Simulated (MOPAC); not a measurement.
**A workflow on GeSiH4ClO (SMILES [SiH3][O][GeH][Cl])**

We compute a structure relaxation (doublet GeSiH4ClO, PM7), then vibrational wavenumbers (doublet GeSiH4ClO, PM7), then energy and one-electron properties (doublet GeSiH4ClO, PM7), then a single-point energy (quartet GeSiH4ClO, PM7), then a geometry optimisation (quartet GeSiH4ClO, PM7) of ClGeH4OSi. 

The results are computed with MOPAC 23.2.5.

5 further runs of the same task are left out: 2 that didn't finish, 3 set aside as unsound or not needed.

### 1 The molecule

GeSiH4ClO has 8 atoms, charge 0, and is taken as a doublet. SMILES: `[SiH3][O][GeH][Cl]`. All atoms were displaced at random from a relaxed shape. The run starts from this shape.

Bond lengths: Si1–O2 1.609 Å, O2–Ge3 1.923 Å, Ge3–Cl4 2.266 Å, Si1–H5 1.472 Å, Si1–H6 1.526 Å, Si1–H7 1.600 Å, Ge3–H8 1.649 Å. Angles: Si1–O2–Ge3 150.2°, O2–Ge3–Cl4 96.3°, O2–Si1–H5 113.3°, O2–Si1–H6 101.2°, O2–Si1–H7 109.7°, O2–Ge3–H8 86.0°, Cl4–Ge3–H8 105.6°, H5–Si1–H6 113.0°, H5–Si1–H7 106.2°, H6–Si1–H7 113.5°.

### 2 A geometry optimisation at PM7 (COSMO dmso) (run 1)

clgeh4osi.mop

```
PM7 GNORM=0.05 UHF EPS=46.8 DOUBLET CYCLES=300 LBFGS THREADS=1 AUX(PRECISION=6)
ClGeH4OSi

Si     0.039012     1.358184     0.097706
O      0.084114    -0.227911     0.364273
Ge     0.652144    -1.990951    -0.150587
Cl    -0.983442    -2.344879    -1.678307
H     -0.117696     1.704458    -1.324244
H     -1.160414     1.767366     0.947426
H      1.414600     2.023772     0.571184
H      0.027049    -2.487845     1.292696
```

On the command line:

```bash
$ mopac clgeh4osi.mop
```

clgeh4osi.out:

```text
MOPAC v23.2.5
PM7 CALCULATION RESULTS

 *  PM7        - The PM7 Hamiltonian to be used
 *  DOUBLET    - SPIN STATE DEFINED AS A DOUBLET
 *  UHF        - UNRESTRICTED HARTREE-FOCK CALCULATION
 *  EPS=46.8   - USE COSMO IMPLICIT SOLVATION MODEL
 *  LBFGS      - USE THE LBFGS GEOMETRY OPTIMIZER
 *  THREADS=1  - MULTI-THREADING NOT USED
 *  CYCLES=    - DO A MAXIMUM OF 300 STEPS
 *  GNORM      - EXIT WHEN GRADIENT NORM DROPS BELOW 0.050
 *  AUX        - OUTPUT AUXILIARY INFORMATION
PM7 GNORM=0.05 UHF EPS=46.8 DOUBLET CYCLES=300 LBFGS THREADS=1 AUX(PRECISION=6)
 ClGeH4OSi

   ATOM   CHEMICAL          X               Y               Z
  NUMBER   SYMBOL      (ANGSTROMS)     (ANGSTROMS)     (ANGSTROMS)

     1      Si          0.03901200  *   1.35818400  *   0.09770600  *
     2       O          0.08411400  *  -0.22791100  *   0.36427300  *
     3      Ge          0.65214400  *  -1.99095100  *  -0.15058700  *
     4      Cl         -0.98344200  *  -2.34487900  *  -1.67830700  *
     5       H         -0.11769600  *   1.70445800  *  -1.32424400  *
     6       H         -1.16041400  *   1.76736600  *   0.94742600  *
     7       H          1.41460000  *   2.02377200  *   0.57118400  *
     8       H          0.02704900  *  -2.48784500  *   1.29269600  *

          CARTESIAN COORDINATES

    NO.       ATOM           X           Y           Z

     1        Si          0.0390      1.3582      0.0977
     2         O          0.0841     -0.2279      0.3643
     3        Ge          0.6521     -1.9910     -0.1506
     4        Cl         -0.9834     -2.3449     -1.6783
     5         H         -0.1177      1.7045     -1.3242
     6         H         -1.1604      1.7674      0.9474
     7         H          1.4146      2.0238      0.5712
     8         H          0.0270     -2.4878      1.2927

           Empirical Formula: H4 O Si Ge Cl  =     8 atoms

      MOLECULAR POINT GROUP   :   C1

 DOUBLET STATE CALCULATION

          UHF CALCULATION, NO. OF ALPHA ELECTRONS =   13
                           NO. OF BETA  ELECTRONS =   12

          Geometry optimization using L-BFGS
 CYCLE:     1 TIME:   0.016 TIME LEFT:  2.00D  GRAD.:   117.111 HEAT: -77.35022
 CYCLE:     2 TIME:   0.000 TIME LEFT:  2.00D  GRAD.:   116.725 HEAT: -77.48449
 CYCLE:     3 TIME:   0.016 TIME LEFT:  2.00D  GRAD.:   173.830 HEAT: -89.58655
 CYCLE:     4 TIME:   0.008 TIME LEFT:  2.00D  GRAD.:   116.628 HEAT: -77.48639
 CYCLE:     5 TIME:   0.008 TIME LEFT:  2.00D  GRAD.:   108.667 HEAT: -79.31877
 CYCLE:     6 TIME:   0.008 TIME LEFT:  2.00D  GRAD.:   274.222 HEAT: -69.72909
 CYCLE:     7 TIME:   0.000 TIME LEFT:  2.00D  GRAD.:   123.407 HEAT: -88.19935
 CYCLE:     8 TIME:   0.008 TIME LEFT:  2.00D  GRAD.:    43.282 HEAT: -94.75990
 CYCLE:     9 TIME:   0.008 TIME LEFT:  2.00D  GRAD.:    37.506 HEAT: -95.20775
 CYCLE:    10 TIME:   0.008 TIME LEFT:  2.00D  GRAD.:    36.399 HEAT: -95.42878
 CYCLE:    11 TIME:   0.000 TIME LEFT:  2.00D  GRAD.:    36.234 HEAT: -95.78291
 CYCLE:    12 TIME:   0.008 TIME LEFT:  2.00D  GRAD.:    37.218 HEAT: -95.97544
 CYCLE:    13 TIME:   0.008 TIME LEFT:  2.00D  GRAD.:    42.910 HEAT: -95.89750
 CYCLE:    14 TIME:   0.008 TIME LEFT:  2.00D  GRAD.:    37.110 HEAT: -96.18732
 CYCLE:    15 TIME:   0.000 TIME LEFT:  2.00D  GRAD.:    37.068 HEAT: -96.22722
 CYCLE:    16 TIME:   0.008 TIME LEFT:  2.00D  GRAD.:    37.535 HEAT: -96.40227
 CYCLE:    17 TIME:   0.008 TIME LEFT:  2.00D  GRAD.:    30.076 HEAT: -99.70295
 CYCLE:    18 TIME:   0.008 TIME LEFT:  2.00D  GRAD.:    43.960 HEAT: -100.6888
 CYCLE:    19 TIME:   0.008 TIME LEFT:  2.00D  GRAD.:    21.691 HEAT: -101.4829
 CYCLE:    20 TIME:   0.008 TIME LEFT:  2.00D  GRAD.:    11.360 HEAT: -101.9664
 CYCLE:    21 TIME:   0.008 TIME LEFT:  2.00D  GRAD.:     8.932 HEAT: -102.1656
 CYCLE:    22 TIME:   0.000 TIME LEFT:  2.00D  GRAD.:     8.580 HEAT: -102.2615
 CYCLE:    23 TIME:   0.008 TIME LEFT:  2.00D  GRAD.:     7.876 HEAT: -102.3369
 CYCLE:    24 TIME:   0.008 TIME LEFT:  2.00D  GRAD.:     5.321 HEAT: -102.3956
 CYCLE:    25 TIME:   0.000 TIME LEFT:  2.00D  GRAD.:     5.553 HEAT: -102.4461
 CYCLE:    26 TIME:   0.008 TIME LEFT:  2.00D  GRAD.:     4.565 HEAT: -102.4716
 CYCLE:    27 TIME:   0.008 TIME LEFT:  2.00D  GRAD.:     4.227 HEAT: -102.5282
 CYCLE:    28 TIME:   0.008 TIME LEFT:  2.00D  GRAD.:     8.372 HEAT: -102.5976
 CYCLE:    29 TIME:   0.000 TIME LEFT:  2.00D  GRAD.:     6.109 HEAT: -102.6743
 CYCLE:    30 TIME:   0.008 TIME LEFT:  2.00D  GRAD.:     5.166 HEAT: -102.7622
 CYCLE:    31 TIME:   0.008 TIME LEFT:  2.00D  GRAD.:     5.733 HEAT: -102.8346
 CYCLE:    32 TIME:   0.008 TIME LEFT:  2.00D  GRAD.:     9.650 HEAT: -102.8683
 CYCLE:    33 TIME:   0.000 TIME LEFT:  2.00D  GRAD.:     5.545 HEAT: -102.9698
 CYCLE:    34 TIME:   0.008 TIME LEFT:  2.00D  GRAD.:     5.884 HEAT: -103.0095
 CYCLE:    35 TIME:   0.008 TIME LEFT:  2.00D  GRAD.:     8.843 HEAT: -103.0654
 CYCLE:    36 TIME:   0.000 TIME LEFT:  2.00D  GRAD.:     3.172 HEAT: -103.0431
 CYCLE:    37 TIME:   0.008 TIME LEFT:  2.00D  GRAD.:     1.702 HEAT: -103.0425
 CYCLE:    38 TIME:   0.008 TIME LEFT:  2.00D  GRAD.:     1.584 HEAT: -103.0490
 CYCLE:    39 TIME:   0.008 TIME LEFT:  2.00D  GRAD.:     2.435 HEAT: -103.1604
 CYCLE:    40 TIME:   0.000 TIME LEFT:  2.00D  GRAD.:     1.215 HEAT: -103.1566
 CYCLE:    41 TIME:   0.008 TIME LEFT:  2.00D  GRAD.:     0.667 HEAT: -103.1526
 CYCLE:    42 TIME:   0.008 TIME LEFT:  2.00D  GRAD.:     0.575 HEAT: -103.1523
 CYCLE:    43 TIME:   0.008 TIME LEFT:  2.00D  GRAD.:     0.861 HEAT: -103.1516
 CYCLE:    44 TIME:   0.000 TIME LEFT:  2.00D  GRAD.:     0.589 HEAT: -103.1143
 CYCLE:    45 TIME:   0.008 TIME LEFT:  2.00D  GRAD.:     0.881 HEAT: -103.1212
 CYCLE:    46 TIME:   0.008 TIME LEFT:  2.00D  GRAD.:     0.975 HEAT: -103.0994
 CYCLE:    47 TIME:   0.008 TIME LEFT:  2.00D  GRAD.:     0.507 HEAT: -103.1033
 CYCLE:    48 TIME:   0.000 TIME LEFT:  2.00D  GRAD.:     0.402 HEAT: -103.1011
 CYCLE:    49 TIME:   0.008 TIME LEFT:  2.00D  GRAD.:     0.850 HEAT: -103.0192
 CYCLE:    50 TIME:   0.008 TIME LEFT:  2.00D  GRAD.:     1.296 HEAT: -103.0009
 CYCLE:    51 TIME:   0.000 TIME LEFT:  2.00D  GRAD.:     0.791 HEAT: -102.9926
 CYCLE:    52 TIME:   0.008 TIME LEFT:  2.00D  GRAD.:     0.980 HEAT: -103.0841
 CYCLE:    53 TIME:   0.008 TIME LEFT:  2.00D  GRAD.:     1.055 HEAT: -103.0866
 CYCLE:    54 TIME:   0.008 TIME LEFT:  2.00D  GRAD.:     1.464 HEAT: -103.0935
 CYCLE:    55 TIME:   0.008 TIME LEFT:  2.00D  GRAD.:     0.818 HEAT: -103.0894
 CYCLE:    56 TIME:   0.008 TIME LEFT:  2.00D  GRAD.:     0.841 HEAT: -103.0685
 CYCLE:    57 TIME:   0.008 TIME LEFT:  2.00D  GRAD.:     5.463 HEAT: -103.0799
 CYCLE:    58 TIME:   0.000 TIME LEFT:  2.00D  GRAD.:     1.030 HEAT: -103.0977
 CYCLE:    59 TIME:   0.008 TIME LEFT:  2.00D  GRAD.:     0.644 HEAT: -103.0810

           HEAT OF FORMATION IS ESSENTIALLY STATIONARY

          CURRENT BEST VALUE OF HEAT OF FORMATION =   -103.160480

 PM7 GNORM=0.05 UHF EPS=46.8 DOUBLET CYCLES=300 LBFGS THREADS=1 AUX(PRECISION=6)
 ClGeH4OSi

 Si     0.08245551 +1   1.25726075 +1   0.06117269 +1
  O     0.30578148 +1  -0.24042328 +1   0.50510404 +1
 Ge     0.30975337 +1  -1.82868391 +1   0.12676056 +1
 Cl    -0.99160935 +1  -1.93818806 +1  -1.58029417 +1
  H    -0.11704117 +1   1.37254655 +1  -1.37831912 +1
  H    -1.08853921 +1   1.78826030 +1   0.74882299 +1
  H     1.25563860 +1   2.03134270 +1   0.44140292 +1
  H     0.26913844 +1  -2.81179588 +1   1.19549763 +1

 -------------------------------------------------------------------------------
 PM7 GNORM=0.05 UHF EPS=46.8 DOUBLET CYCLES=300 LBFGS THREADS=1 AUX(PRECISION=6)
 ClGeH4OSi

     HERBERTS TEST WAS SATISFIED IN BFGS
     SCF FIELD WAS ACHIEVED

                              PM7 CALCULATION

          FINAL HEAT OF FORMATION =       -103.16048 KCAL/MOL =    -431.62345 KJ/MOL
          VAN DER WAALS AREA      =        143.44 SQUARE ANGSTROMS

          DIELECTRIC ENERGY       =         -0.31110 EV
          COSMO AREA              =        143.44 SQUARE ANGSTROMS
          COSMO VOLUME            =        140.44 CUBIC ANGSTROMS

          GRADIENT NORM           =          2.43520          =       0.86097 PER ATOM
          IONIZATION POTENTIAL    =          8.345907 EV
          ALPHA SOMO LUMO (EV)    =         -8.346 -1.471
          BETA  SOMO LUMO (EV)    =        -11.345 -1.748
          NO. OF ALPHA ELECTRONS  =         13
          NO. OF BETA  ELECTRONS  =         12
          MOLECULAR WEIGHT        =        156.1595         POINT GROUP:  C1

          MOLECULAR DIMENSIONS (Angstroms)

            Atom       Atom       Distance
            H     8    H     7     4.99978
           Cl     4    H     8     3.00419
            H     6   Ge     3     2.36708

          SCF CALCULATIONS        =         62

          WALL-CLOCK TIME         =      0.391 SECONDS
          COMPUTATION TIME        =      0.387 SECONDS

       FINAL  POINT  AND  DERIVATIVES

   PARAMETER     ATOM    TYPE            VALUE        GRADIENT
      1          1 Si    CARTESIAN X     0.082456      0.648927  KCAL/ANGSTROM
      2          1 Si    CARTESIAN Y     1.257261      1.072348  KCAL/ANGSTROM
      3          1 Si    CARTESIAN Z     0.061173      0.376918  KCAL/ANGSTROM
      4          2  O    CARTESIAN X     0.305781      0.434221  KCAL/ANGSTROM
      5          2  O    CARTESIAN Y    -0.240423     -1.497125  KCAL/ANGSTROM
      6          2  O    CARTESIAN Z     0.505104      0.393392  KCAL/ANGSTROM
      7          3 Ge    CARTESIAN X     0.309753      0.310568  KCAL/ANGSTROM
      8          3 Ge    CARTESIAN Y    -1.828684      0.736192  KCAL/ANGSTROM
      9          3 Ge    CARTESIAN Z     0.126761      0.202172  KCAL/ANGSTROM
     10          4 Cl    CARTESIAN X    -0.991609     -0.243498  KCAL/ANGSTROM
     11          4 Cl    CARTESIAN Y    -1.938188     -0.060053  KCAL/ANGSTROM
     12          4 Cl    CARTESIAN Z    -1.580294     -0.281161  KCAL/ANGSTROM
     13          5  H    CARTESIAN X    -0.117041     -0.193092  KCAL/ANGSTROM
     14          5  H    CARTESIAN Y     1.372547      0.058466  KCAL/ANGSTROM
     15          5  H    CARTESIAN Z    -1.378319     -0.323295  KCAL/ANGSTROM
     16          6  H    CARTESIAN X    -1.088539     -0.185045  KCAL/ANGSTROM
     17          6  H    CARTESIAN Y     1.788260      0.060384  KCAL/ANGSTROM
     18          6  H    CARTESIAN Z     0.748823     -0.003122  KCAL/ANGSTROM
     19          7  H    CARTESIAN X     1.255639     -0.506207  KCAL/ANGSTROM
     20          7  H    CARTESIAN Y     2.031343     -0.468889  KCAL/ANGSTROM
     21          7  H    CARTESIAN Z     0.441403     -0.232094  KCAL/ANGSTROM
     22          8  H    CARTESIAN X     0.269138     -0.265875  KCAL/ANGSTROM
     23          8  H    CARTESIAN Y    -2.811796      0.098675  KCAL/ANGSTROM
     24          8  H    CARTESIAN Z     1.195498     -0.132812  KCAL/ANGSTROM

   ATOM   CHEMICAL          X               Y               Z
  NUMBER   SYMBOL      (ANGSTROMS)     (ANGSTROMS)     (ANGSTROMS)

     1      Si          0.08245551  *   1.25726075  *   0.06117269  *
     2       O          0.30578148  *  -0.24042328  *   0.50510404  *
     3      Ge          0.30975337  *  -1.82868391  *   0.12676056  *
     4      Cl         -0.99160935  *  -1.93818806  *  -1.58029417  *
     5       H         -0.11704117  *   1.37254655  *  -1.37831912  *
     6       H         -1.08853921  *   1.78826030  *   0.74882299  *
     7       H          1.25563860  *   2.03134270  *   0.44140292  *
     8       H          0.26913844  *  -2.81179588  *   1.19549763  *

                             CARTESIAN COORDINATES

   1   Si        0.082455508     1.257260751     0.061172693
   2    O        0.305781484    -0.240423282     0.505104043
   3   Ge        0.309753374    -1.828683909     0.126760559
   4   Cl       -0.991609348    -1.938188056    -1.580294170
   5    H       -0.117041173     1.372546554    -1.378319125
   6    H       -1.088539211     1.788260304     0.748822985
   7    H        1.255638600     2.031342699     0.441402925
   8    H        0.269138444    -2.811795879     1.195497633

           Empirical Formula: H4 O Si Ge Cl  =     8 atoms

      MOLECULAR POINT GROUP   :   C1

          ALPHA EIGENVALUES
 -29.33250 -25.38423 -19.44524 -17.26733 -15.02633 -14.91781 -14.29076 -12.46115
 -12.11466 -11.65143 -11.43834 -11.37438  -8.34591  -1.47134  -0.15907   1.73770
   2.79715   2.88025   2.94860   8.12253  22.22863  22.29821  23.26711  23.37328
  24.65576  71.46422  71.53179  71.69702  72.09728  72.11658

           BETA EIGENVALUES
 -29.00377 -25.26857 -19.27880 -17.16528 -14.85159 -14.57893 -14.08925 -12.36378
 -11.87616 -11.48499 -11.38058 -11.34458  -1.74813  -1.18567   0.11686   1.87070
   2.83686   2.90486   2.97124   8.13705  22.22782  22.29932  23.27120  23.37643
  24.67243  71.46378  71.54783  71.69548  72.12389  72.14120

              NET ATOMIC CHARGES AND DIPOLE CONTRIBUTIONS

  ATOM NO.   TYPE          CHARGE      No. of ELECS.   s-Pop       p-Pop       d-Pop
    1         Si           0.199314        3.8007     0.90283     2.68874     0.20911
    2          O          -0.745459        6.7455     1.62670     5.11876
    3         Ge           0.496091        3.5039     1.20146     2.30245
    4         Cl          -0.354578        7.3546     1.99226     5.35738     0.00494
    5          H           0.047476        0.9525     0.95252
    6          H           0.050856        0.9491     0.94914
    7          H           0.053258        0.9467     0.94674
    8          H           0.253042        0.7470     0.74696
 DIPOLE           X         Y         Z       TOTAL
 POINT-CHG.     1.767    -1.140     2.678     3.405
 HYBRID        -0.390    -0.128     0.203     0.458
 SUM            1.376    -1.268     2.881     3.436

          ATOMIC ORBITAL ELECTRON POPULATIONS

     Atom    s        px        py        pz      x^2-y^2     xz        z^2       yz        xy
    1 Si   0.90283   1.06308   0.58663   1.03903   0.04408   0.01443   0.04385   0.04521   0.06156
    2  O   1.62670   1.84170   1.45834   1.81872
    3 Ge   1.20146   0.86351   0.59993   0.83900
    4 Cl   1.99226   1.76816   1.96872   1.62051   0.00048   0.00272   0.00095   0.00055   0.00025
    5  H   0.95252
    6  H   0.94914
    7  H   0.94674
    8  H   0.74696

                    (SZ)    =    0.500000
                    (S**2)  =    0.751802

          ATOMIC ORBITAL SPIN POPULATIONS

    Atom   Total    s     px     py     pz   x^2-y^2  xz     z^2    yz     xy
         Atomic
    1 Si -0.0048 -0.001 -0.001 -0.003 -0.001  0.000  0.000  0.000  0.000  0.000
    2  O  0.0799  0.003  0.045 -0.000  0.032
    3 Ge  0.8707  0.077  0.557  0.006  0.231
    4 Cl  0.0242  0.001  0.044 -0.001 -0.020  0.000  0.000  0.000  0.000  0.000
    5  H  0.0008  0.001
    6  H  0.0038  0.004
    7  H  0.0002  0.000
    8  H  0.0253  0.025

 *                    *
 * JOB ENDED NORMALLY *
 *                    *

 TOTAL JOB TIME:             0.39 SECONDS

 == MOPAC DONE ==
```

Run time: 0.4 s. Hardware: 1 thread of Arm Neoverse V1, shared host.

Step by step:

```
step  energy from the first frame kept (eV)  largest force (eV/Å)
   0                                 0.0000                3.3586
   3                                -0.0059                3.3470
   6                                -0.4705                3.9938
   9                                -0.7840                1.1637
  12                                -0.8043                1.0720
  15                                -0.8262                1.1150
  18                                -1.0465                0.5790
  21                                -1.0803                0.2055
  24                                -1.0883                0.1540
  27                                -1.0948                0.2007
  30                                -1.1051                0.1227
  33                                -1.1127                0.1760
  36                                -1.1141                0.0460
  39                                -1.1191                0.0366
  42                                -1.1189                0.0251
  45                                -1.1166                0.0234
  48                                -1.1131                0.0264
  51                                -1.1159                0.0285
  54                                -1.1162                0.0225
  57                                -1.1165                0.0294
  58                                -1.1158                0.0177
```

After the run. Bond lengths: Si1–O2 1.578 Å, O2–Ge3 1.633 Å, Ge3–Cl4 2.149 Å, Si1–H5 1.458 Å, Si1–H6 1.458 Å, Si1–H7 1.456 Å, Ge3–H8 1.453 Å. Angles: Si1–O2–Ge3 149.1°, O2–Ge3–Cl4 103.4°, O2–Si1–H5 111.9°, O2–Si1–H6 109.1°, O2–Si1–H7 108.5°, O2–Ge3–H8 119.2°, Cl4–Ge3–H8 122.2°, H5–Si1–H6 109.1°, H5–Si1–H7 109.0°, H6–Si1–H7 109.3°.

### 3 Vibrational wavenumbers at PM7 (COSMO dmso) (run 2)

run.mop

```
PM7 PRECISE UHF THERMO(200,400,100) EPS=46.8 FORCE AUX(PRECISION=6) T=10M THREADS=1
job ClGeH4OSi
[SiH3][O][GeH][Cl]
Si 0.082456 1 1.257261 1 0.061173 1
O 0.305781 1 -0.240423 1 0.505104 1
Ge 0.309753 1 -1.828684 1 0.126761 1
Cl -0.991609 1 -1.938188 1 -1.580294 1
H -0.117041 1 1.372547 1 -1.378319 1
H -1.088539 1 1.788260 1 0.748823 1
H 1.255639 1 2.031343 1 0.441403 1
H 0.269138 1 -2.811796 1 1.195498 1
```

On the command line:

```bash
$ mopac run.mop
```

run.out, shortened:

```text
MOPAC v23.2.5
PM7 CALCULATION RESULTS
[...]
           Empirical Formula: H4 O Si Ge Cl  =     8 atoms
      MOLECULAR POINT GROUP   :   C1
[...]
 DIPOLE           X         Y         Z       TOTAL
 POINT-CHG.     2.088    -2.517     0.921     3.397
 HYBRID         0.123    -0.065    -0.438     0.460
 SUM            2.211    -2.582     0.482     3.434
          GRADIENT NORM =   2.37321
                              **** WARNING ****
[...]
           GRADIENT NORM SHOULD BE LESS THAN ABOUT 1.0 FOR THERMO
[...]
          ZERO POINT ENERGY      22.975 KCAL/MOL
[...]
 FREQUENCY            35.42         Si1 -- H 5         +33.9% (999.0%)      0.0%
[...]
 FREQUENCY            60.23         Si1 -- O 2         +23.4% (488.1%)      0.0%
[...]
 FREQUENCY          2143.07         Ge3 -- H 8         +99.9% (100.0%)     99.8%
[...]
 FREQUENCY          2301.27         Si1 -- H 6         +54.4% ( 74.5%)     98.8%
[...]
 FREQUENCY          2306.08         Si1 -- H 5         +38.2% ( 62.3%)     96.3%
[...]
 FREQUENCY          2317.94         Si1 -- H 7         +65.5% ( 80.1%)     99.4%
[...]
           FORCE CONSTANT IN CARTESIAN COORDINATES (Millidynes/A)
    ATOM   CHEMICAL       X               Y               Z
   NUMBER   SYMBOL  FORCE CONSTANT  FORCE CONSTANT  FORCE CONSTANT
      1      Si        6.415937        4.851319        4.717277
      2       O        6.913469        1.527610        0.422003
      3      Ge        4.937898        2.776814        0.346392
      4      Cl        0.243685        1.645101        0.215689
      5       H        0.694931        2.624271        0.306771
      6       H        0.613160        0.625786        2.398461
      7       H        0.598205        1.240173        1.807810
      8       H        2.045545        0.675478        0.201979
[...]
 * JOB ENDED NORMALLY *
[...]
```

It took 1.2 s on 1 thread of Arm Neoverse V1, shared host.

[end of part 1 of 2]
